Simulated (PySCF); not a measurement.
# CoF4−: ligand-field states

Aim: compute the ligand-field states of CoF4−.

Programs: PySCF 2.14.0, with routines of our own; each step states its level. All values are computed. Atoms count from 0.

## 1. The starting structure

5 atoms, charge -1, states of the metal's open shell are computed; geometry from: model geometry, bond lengths from ionic radii.

## 2. Ligand-field states: state-averaged CASSCF in water

The job: settings as JSON, then the geometry in Å.

```
{"job": {"kind": "lf", "basis": {"metal": "x2c-TZVPall", "ligand": "x2c-SVPall"}, "nevpt": true, "solvent": "water"}, "charge": -1, "metal": "Co", "open_shell": "d6"}
Co     0.000000     0.000000     0.000000
F      1.033457     1.033457     1.033457
F     -1.033457    -1.033457     1.033457
F     -1.033457     1.033457    -1.033457
F      1.033457    -1.033457    -1.033457
```

Level: state-averaged CASSCF of the metal d shell, SC-NEVPT2 on the averaged canonical orbitals, state-interaction spin-orbit coupling.

Command:

```
OMP_NUM_THREADS=1 python lf_run.py task.json out
```

One launch serves the whole session: the jobs run in the order shown.

The program printed:

```text
basis functions 104, electrons 64, active (6e, 5o)
stage 1: DIIS on the effective Fock matrix, level shift 0.30
cycle   1  E = -1783.9496263753  dE = -1.784e+03  max|g| = 3.606e+00
cycle   2  E = -1788.3490947304  dE = -4.399e+00  max|g| = 1.987e+00
cycle   3  E = -1789.5464116136  dE = -1.197e+00  max|g| = 9.235e-01
cycle   4  E = -1789.6263763310  dE = -7.996e-02  max|g| = 2.569e-01
cycle   5  E = -1789.7327481825  dE = -1.064e-01  max|g| = 8.420e-02
cycle   6  E = -1789.7531580793  dE = -2.041e-02  max|g| = 8.289e-02
cycle   7  E = -1789.7552517956  dE = -2.094e-03  max|g| = 3.287e-02
cycle   8  E = -1789.7487358308  dE =  6.516e-03  max|g| = 6.847e-02
cycle   9  E = -1789.7536222153  dE = -4.886e-03  max|g| = 4.538e-02
cycle  10  E = -1789.7508649210  dE =  2.757e-03  max|g| = 6.163e-02
cycle  11  E = -1789.7407490376  dE =  1.012e-02  max|g| = 8.999e-02
cycle  12  E = -1789.6993832995  dE =  4.137e-02  max|g| = 1.751e-01
cycle  13  E = -1789.5289173582  dE =  1.705e-01  max|g| = 3.627e-01
cycle  14  E = -1788.9679930985  dE =  5.609e-01  max|g| = 7.879e-01
cycle  15  E = -1788.0510638617  dE =  9.169e-01  max|g| = 1.053e+00
stage 2: quasi-Newton rotations from the point of smallest gradient
cycle  17  E = -1789.7576401185  dE = -2.388e-03  max|g| = 4.085e-02
cycle  18  E = -1789.7585913725  dE = -9.513e-04  max|g| = 1.450e-02
cycle  19  E = -1789.7586828949  dE = -9.152e-05  max|g| = 5.232e-04
cycle  20  E = -1789.7586838972  dE = -1.002e-06  max|g| = 1.430e-04
cycle  21  E = -1789.7586839523  dE = -5.510e-08  max|g| = 4.199e-05
cycle  22  E = -1789.7586839546  dE = -2.373e-09  max|g| = 2.290e-05
cycle  23  E = -1789.7586839550  dE = -4.127e-10  max|g| = 4.985e-06
converged average energy = -1789.7586839550

 mult deg   label        CASSCF/cm-1   NEVPT2/cm-1
   5   2   5E                  0.0           0.0
   5   3   5T2              5644.6        7894.9
   3   3   3T1             19399.6       15552.9
   3   3   3T1             24389.6       21824.7
   3   2   3E              23469.3       22363.3
   3   3   3T2             24869.5       23191.4
   3   1   3A2             27350.5       24685.2
   3   1   3A1             28921.2       26268.9
   1   3   1T2             31108.0       26982.9
   1   2   1E              31209.7       27609.8
   3   2   3E              31228.4       29668.4
   3   3   3T1             29547.1       29802.5
   3   3   3T2             30588.9       30648.1
   3   3   3T1             32718.6       31805.1
   1   1   1A1             35310.0       32238.1
   1   3   1T2             35154.0       33063.3
   1   1   1A2             35157.5       33634.2
   1   3   1T1             36539.7       34809.0
   3   2   3E              39335.9       36495.4
   3   3   3T2             36385.7       36684.5
   3   3   3T1             36203.3       37223.7
   3   3   3T2             41514.2       38799.8
   1   2   1E              44788.7       39412.3
   1   2   1E              40916.4       39415.0
   1   3   1T2             40584.4       41158.6
   1   1   1A1             44196.7       43195.3
   1   3   1T2             51381.5       46891.6
   1   3   1T1             46213.9       47620.7
   1   3   1T1             55453.3       50661.7
   1   3   1T2             56443.4       51813.9
   1   1   1A2             56878.7       52704.0
   1   1   1A1             52266.4       53404.5
   3   3   3T1             63397.1       55862.2
   3   1   3A2             65857.3       59186.1
   3   3   3T2             66504.3       60844.4
   3   3   3T1             68381.7       62291.0
   1   1   1A1             70415.1       63148.1
   1   3   1T1             71766.0       64298.5
   1   2   1E              73360.3       66355.3
   1   3   1T2             78208.4       72688.5
   1   3   1T2             97420.6       85770.9
   1   2   1E              99836.5       88771.9
   1   1   1A1            126556.6      110017.0

spin-orbit levels / cm-1
      0.00  x1  5E 0.99
     20.30  x3  5E 0.99
     40.33  x2  5E 0.99
     65.23  x3  5E 1.00
     90.39  x1  5E 1.00
   7582.36  x3  5T2 1.00
   7852.34  x3  5T2 1.00
   7857.85  x2  5T2 0.99
   8225.12  x3  5T2 1.00
   8235.05  x3  5T2 0.99
   8246.73  x1  5T2 0.99
  15516.95  x3  3T1 0.99
  15551.13  x2  3T1 0.99
  15695.03  x3  3T1 0.99
  15710.79  x1  3T1 0.99
  21448.46  x3  3T1 0.98
  21471.98  x2  3T1 0.99
  22351.18  x3  3T1 0.57 3E 0.42
  22395.71  x3  3E 0.98
  22469.96  x3  3E 0.57 3T1 0.41
  22849.61  x1  3T1 0.98
  23032.09  x1  3T2 1.00
  23080.59  x3  3T2 0.96
  23243.62  x2  3T2 0.96
  23429.39  x3  3T2 0.99
  24713.01  x3  3A2 0.95
```

Wall time 7.1 s (1 thread of Arm Neoverse V2, shared host); peak memory 0.26 GiB.

From this job:

| quantity | value |
| --- | --- |
| spin-orbit constant ζ | 538 cm⁻¹ |

Powder susceptibility:

| T (K) | χT (cm³ K/mol) | μ(eff) |
| --- | --- | --- |
| 2 | 0.461 | 1.92 |
| 5 | 1.147 | 3.03 |
| 10 | 2.042 | 4.04 |
| 20 | 2.757 | 4.70 |
| 30 | 2.986 | 4.89 |
| 50 | 3.135 | 5.01 |
| 75 | 3.186 | 5.05 |
| 100 | 3.204 | 5.06 |
| 150 | 3.216 | 5.07 |
| 200 | 3.222 | 5.08 |
| 250 | 3.227 | 5.08 |
| 300 | 3.231 | 5.08 |

## 3. Ligand-field states: state-averaged CASSCF (angle to the S4 axis at 45°) in water

The job: settings as JSON, then the geometry in Å.

```
{"job": {"kind": "lf", "basis": {"metal": "x2c-TZVPall", "ligand": "x2c-SVPall"}, "nevpt": true, "solvent": "water", "reuse": true}, "charge": -1, "metal": "Co", "open_shell": "d6"}
Co     0.000000     0.000000     0.000000
F      0.895000     0.895000     1.265721
F     -0.895000    -0.895000     1.265721
F     -0.895000     0.895000    -1.265721
F      0.895000    -0.895000    -1.265721
```

With the program's defaults for keys left out, this is: state-averaged CASSCF of the metal d shell, SC-NEVPT2 on the averaged canonical orbitals, state-interaction spin-orbit coupling.

The program printed:

```text
basis functions 104, electrons 64, active (6e, 5o)
start from the orbitals of the previous structure
stage 1: DIIS on the effective Fock matrix, level shift 0.30
cycle   1  E = -1788.2599033396  dE = -1.788e+03  max|g| = 1.820e+00
cycle   2  E = -1789.5942539400  dE = -1.334e+00  max|g| = 4.239e-01
cycle   3  E = -1789.6598957821  dE = -6.564e-02  max|g| = 1.683e-01
cycle   4  E = -1789.7161842962  dE = -5.629e-02  max|g| = 1.799e-01
cycle   5  E = -1789.6531522001  dE =  6.303e-02  max|g| = 1.316e-01
cycle   6  E = -1789.6590992595  dE = -5.947e-03  max|g| = 1.552e-01
cycle   7  E = -1789.6690452184  dE = -9.946e-03  max|g| = 1.076e-01
cycle   8  E = -1789.7071611864  dE = -3.812e-02  max|g| = 7.881e-02
cycle   9  E = -1789.7387927386  dE = -3.163e-02  max|g| = 5.548e-02
cycle  10  E = -1789.7423534533  dE = -3.561e-03  max|g| = 2.242e-02
cycle  11  E = -1789.7366625676  dE =  5.691e-03  max|g| = 3.864e-02
cycle  12  E = -1789.6992607336  dE =  3.740e-02  max|g| = 9.447e-02
cycle  13  E = -1789.5237805947  dE =  1.755e-01  max|g| = 2.831e-01
cycle  14  E = -1788.9439962252  dE =  5.798e-01  max|g| = 6.213e-01
cycle  15  E = -1787.5962322577  dE =  1.348e+00  max|g| = 1.254e+00
stage 2: quasi-Newton rotations from the point of smallest gradient
cycle  17  E = -1789.7428557074  dE = -5.023e-04  max|g| = 3.047e-02
cycle  18  E = -1789.7433187137  dE = -4.630e-04  max|g| = 3.474e-03
cycle  19  E = -1789.7433277288  dE = -9.015e-06  max|g| = 8.116e-04
cycle  20  E = -1789.7433286432  dE = -9.144e-07  max|g| = 1.886e-04
cycle  21  E = -1789.7433287079  dE = -6.478e-08  max|g| = 7.777e-05
cycle  22  E = -1789.7433287157  dE = -7.737e-09  max|g| = 1.258e-05
cycle  23  E = -1789.7433287161  dE = -4.504e-10  max|g| = 3.058e-06
converged average energy = -1789.7433287161

 mult deg   label        CASSCF/cm-1   NEVPT2/cm-1
   5   1   5B1                 0.0           0.0
   5   1   5A1              3428.7        3790.8
   5   1   5B2              2914.3        4147.2
   5   2   5E               9400.1       12596.7
   3   2   3E              19271.5       14561.6
   3   2   3E              21992.4       18254.3
   3   1   3A2             23278.0       21581.1
   1   1   1A1             28710.2       22232.9
   3   1   3B1             24250.8       23030.5
   3   1   3A2             26004.9       23663.4
   3   1   3A1             24887.3       23951.8
   3   1   3B2             26145.2       25502.1
   3   1   3B1             28366.3       25762.7
   1   2   1E              30810.9       25975.3
   3   1   3A2             28105.5       26291.7
   3   1   3B2             28687.8       26865.5
   3   2   3E              29381.8       27781.3
   3   1   3A1             30639.4       28313.3
   1   2   1E              32999.7       29412.9
   3   1   3A1             31524.3       29990.4
   3   1   3A2             32654.2       31285.3
   3   1   3B1             33343.2       31405.8
   1   1   1B1             34613.2       32586.2
   1   1   1B2             35894.7       33200.0
   3   2   3E              33717.7       33477.5
   3   2   3E              32407.0       33564.1
   1   1   1A1             36532.7       34068.8
   3   1   3B2             35848.3       34763.5
   3   2   3E              34057.1       34871.7
   1   1   1A2             36872.6       35019.9
   1   1   1B1             37204.0       35727.1
   1   1   1B2             37436.3       35847.5
   3   1   3A1             39624.3       36043.1
   3   2   3E              36907.3       37697.4
   1   1   1B2             38649.3       37934.2
   1   1   1A1             41337.7       38584.2
   1   1   1B1             40606.8       38960.8
   3   2   3E              38499.6       39464.1
   1   1   1A1             44655.6       40086.9
   3   1   3A2             39016.2       40957.0
   1   2   1E              41475.7       41138.5
   3   1   3B2             43706.7       41396.9
   3   1   3B1             43496.3       41868.5
   1   1   1B1             48050.2       42368.5
   3   2   3E              44467.2       43140.7
   1   1   1B2             50527.6       45039.6
   1   2   1E              43829.3       45318.0
   1   2   1E              46396.3       47329.3
   1   1   1A2             53620.2       48315.6
   1   2   1E              53337.1       48674.1
   1   2   1E              54116.7       49795.9
   1   1   1A1             48841.2       50031.9
   1   1   1A2             49845.5       52307.7
   1   1   1B1             57835.1       52996.0
   1   1   1B2             58713.4       54007.6
   1   1   1A1             53717.6       55137.7
   3   1   3A2             63573.7       56444.7
   3   2   3E              63525.7       57041.6
   1   2   1E              61782.1       58547.6
   3   1   3A2             66360.1       59364.0

spin-orbit levels / cm-1
      0.00  x1  5B1 0.98
      0.19  x1  5B1 0.98
     60.31  x2  5B1 0.99
     80.62  x1  5B1 1.00
   3825.86  x1  5A1 0.99
   3834.97  x2  5A1 0.99
   3860.64  x1  5A1 0.99
   3862.48  x1  5A1 1.00
   4221.73  x1  5B2 0.99
   4236.50  x2  5B2 0.99
   4280.95  x1  5B2 0.98
   4281.93  x1  5B2 0.98
  12420.19  x2  5E 1.00
  12560.67  x1  5E 0.99
  12563.24  x1  5E 0.99
  12694.99  x2  5E 0.99
  12814.70  x1  5E 1.00
  12821.43  x1  5E 0.99
  12930.75  x2  5E 0.99
  14504.65  x1  3E 0.98
  14529.42  x1  3E 0.98
  14633.07  x2  3E 0.99
  14678.38  x1  3E 0.98
  14720.39  x1  3E 0.98
  18123.25  x1  3E 0.98
  18147.88  x1  3E 0.98
  18312.73  x2  3E 0.99
  18492.23  x1  3E 0.95 1A1 0.03
  18702.17  x1  3E 0.98
  21611.00  x2  3A2 0.98
```

It took 4.5 s on 1 thread of Arm Neoverse V2, shared host; peak memory 0.26 GiB.

In short:

| quantity | value |
| --- | --- |
| spin-orbit constant ζ | 538 cm⁻¹ |

Powder susceptibility:

| T (K) | χT (cm³ K/mol) | μ(eff) |
| --- | --- | --- |
| 2 | 2.541 | 4.51 |
| 20 | 2.950 | 4.86 |
| 100 | 3.334 | 5.16 |
| 300 | 3.357 | 5.18 |

## 4. Ligand-field states: state-averaged CASSCF (angle to the S4 axis at 50°) in water

The job: settings as JSON, then the geometry in Å.

```
{"job": {"kind": "lf", "basis": {"metal": "x2c-TZVPall", "ligand": "x2c-SVPall"}, "nevpt": true, "solvent": "water", "reuse": true}, "charge": -1, "metal": "Co", "open_shell": "d6"}
Co     0.000000     0.000000     0.000000
F      0.969599     0.969599     1.150590
F     -0.969599    -0.969599     1.150590
F     -0.969599     0.969599    -1.150590
F      0.969599    -0.969599    -1.150590
```

Method: state-averaged CASSCF of the metal d shell, SC-NEVPT2 on the averaged canonical orbitals, state-interaction spin-orbit coupling.

The program printed:

```text
basis functions 104, electrons 64, active (6e, 5o)
start from the orbitals of the previous structure
stage 1: DIIS on the effective Fock matrix, level shift 0.30
cycle   1  E = -1789.3237166782  dE = -1.789e+03  max|g| = 1.289e+00
cycle   2  E = -1789.7161074046  dE = -3.924e-01  max|g| = 2.341e-01
cycle   3  E = -1789.7309381000  dE = -1.483e-02  max|g| = 6.995e-02
cycle   4  E = -1789.7290500527  dE =  1.888e-03  max|g| = 7.442e-02
cycle   5  E = -1789.6850417838  dE =  4.401e-02  max|g| = 1.368e-01
cycle   6  E = -1789.5599949216  dE =  1.250e-01  max|g| = 2.914e-01
cycle   7  E = -1789.4671560422  dE =  9.284e-02  max|g| = 3.329e-01
cycle   8  E = -1789.2904842831  dE =  1.767e-01  max|g| = 4.504e-01
cycle   9  E = -1788.9307697442  dE =  3.597e-01  max|g| = 6.438e-01
cycle  10  E = -1788.1115184284  dE =  8.193e-01  max|g| = 1.070e+00
cycle  11  E = -1786.9579827680  dE =  1.154e+00  max|g| = 1.464e+00
cycle  12  E = -1785.8723200909  dE =  1.086e+00  max|g| = 1.967e+00
cycle  13  E = -1784.8913639234  dE =  9.810e-01  max|g| = 2.353e+00
cycle  14  E = -1784.8358498499  dE =  5.551e-02  max|g| = 2.487e+00
cycle  15  E = -1785.1367947984  dE = -3.009e-01  max|g| = 2.438e+00
stage 2: quasi-Newton rotations from the point of smallest gradient
cycle  17  E = -1789.7536803031  dE = -2.274e-02  max|g| = 3.081e-02
cycle  18  E = -1789.7545339442  dE = -8.536e-04  max|g| = 4.512e-02
cycle  19  E = -1789.7555893027  dE = -1.055e-03  max|g| = 3.456e-03
cycle  20  E = -1789.7556004881  dE = -1.119e-05  max|g| = 7.329e-04
cycle  21  E = -1789.7556016464  dE = -1.158e-06  max|g| = 2.179e-04
cycle  22  E = -1789.7556017241  dE = -7.772e-08  max|g| = 6.133e-05
cycle  23  E = -1789.7556017285  dE = -4.451e-09  max|g| = 1.959e-05
cycle  24  E = -1789.7556017291  dE = -6.021e-10  max|g| = 2.757e-06
converged average energy = -1789.7556017291

 mult deg   label        CASSCF/cm-1   NEVPT2/cm-1
   5   1   5B1                 0.0           0.0
   5   1   5A1              1673.3        1890.0
   5   1   5B2              4203.2        5943.5
   5   2   5E               7581.2       10285.7
   3   2   3E              19297.5       15051.2
   3   1   3A2             21784.9       19191.1
   3   2   3E              23233.7       20331.5
   3   1   3A2             25041.5       22173.3
   3   1   3B1             23939.9       22790.2
   3   1   3A1             24375.3       23464.2
   3   1   3B2             25686.4       24451.3
   3   1   3B1             27974.4       25388.7
   1   1   1A1             30172.3       25395.8
   3   2   3E              27481.9       26189.5
   1   2   1E              30981.4       26560.7
   3   1   3A1             29746.8       27236.2
   3   1   3A2             28674.1       28219.6
   3   1   3B2             29476.4       28705.2
   3   1   3A1             31381.8       29983.9
   1   1   1B2             33613.6       30260.6
   1   1   1B1             33239.6       30514.3
   3   1   3B1             32477.2       30744.7
   3   1   3A2             32617.8       31489.0
   1   2   1E              34260.8       31595.2
   3   2   3E              31050.2       31708.0
   3   2   3E              33554.8       32749.4
   3   2   3E              32432.4       33007.0
   1   1   1A1             36036.0       33270.5
   1   1   1B2             36376.7       34475.9
   1   1   1B1             36010.7       34558.2
   1   1   1A2             36754.5       34991.3
   3   1   3A1             39210.3       35834.2
   3   1   3B2             36388.0       36075.3
   3   2   3E              36576.2       37469.0
   3   2   3E              37368.8       37935.4
   1   2   1E              38980.7       37956.6
   1   1   1A1             43653.2       38379.6
   3   1   3A2             37718.9       39204.0
   1   1   1B1             40745.2       39317.8
   3   1   3B1             41469.3       39465.9
   1   1   1B2             39493.6       39551.7
   3   1   3B2             42390.3       39864.8
   3   2   3E              42823.2       40680.8
   1   1   1A1             42099.6       40908.2
   1   1   1B1             46654.0       41034.1
   1   2   1E              42299.1       43316.4
   1   1   1B2             50967.6       45948.2
   1   1   1A1             46564.2       45982.1
   1   2   1E              46353.3       47575.6
   1   2   1E              52725.3       48773.2
   1   1   1A2             54534.4       49481.9
   1   2   1E              54840.0       49670.5
   1   1   1A2             48169.3       50078.5
   1   1   1B1             57467.6       53130.5
   1   1   1B2             57702.1       53139.6
   1   1   1A1             53064.0       54332.8
   1   2   1E              59049.9       55129.3
   3   1   3A2             63998.4       56648.7
   3   2   3E              63706.7       56697.4
   3   1   3A2             66735.1       60129.0

spin-orbit levels / cm-1
      0.00  x1  5B1 0.99
      0.31  x1  5B1 0.99
     44.43  x2  5B1 1.00
     59.23  x1  5B1 1.00
   1904.86  x1  5A1 0.99
   1914.98  x2  5A1 0.99
   1944.64  x1  5A1 1.00
   1945.13  x1  5A1 1.00
   5983.67  x1  5B2 0.99
   5995.85  x2  5B2 0.99
   6032.52  x1  5B2 0.99
   6032.61  x1  5B2 0.99
  10099.09  x2  5E 0.99
  10235.23  x1  5E 0.99
  10246.80  x1  5E 0.99
  10372.99  x2  5E 0.99
  10488.50  x1  5E 1.00
  10500.10  x1  5E 0.99
  10604.61  x2  5E 1.00
  14996.94  x1  3E 0.99
  15024.19  x1  3E 0.99
  15096.51  x2  3E 0.99
  15148.93  x1  3E 0.99
  15190.13  x1  3E 0.99
  19226.12  x2  3A2 0.99
  19251.99  x1  3A2 0.99
  20110.13  x1  3E 0.99
  20132.96  x1  3E 0.99
  20322.53  x2  3E 0.96
  20537.46  x1  3E 0.91 3A2 0.06
```

Wall time 4.6 s (1 thread of Arm Neoverse V2, shared host); peak memory 0.26 GiB.

Key values:

| quantity | value |
| --- | --- |
| spin-orbit constant ζ | 538 cm⁻¹ |

Powder susceptibility:

| T (K) | χT (cm³ K/mol) | μ(eff) |
| --- | --- | --- |
| 2 | 2.396 | 4.38 |
| 20 | 2.920 | 4.83 |
| 100 | 3.242 | 5.09 |
| 300 | 3.266 | 5.11 |

(Continued in part 2 of 3.)
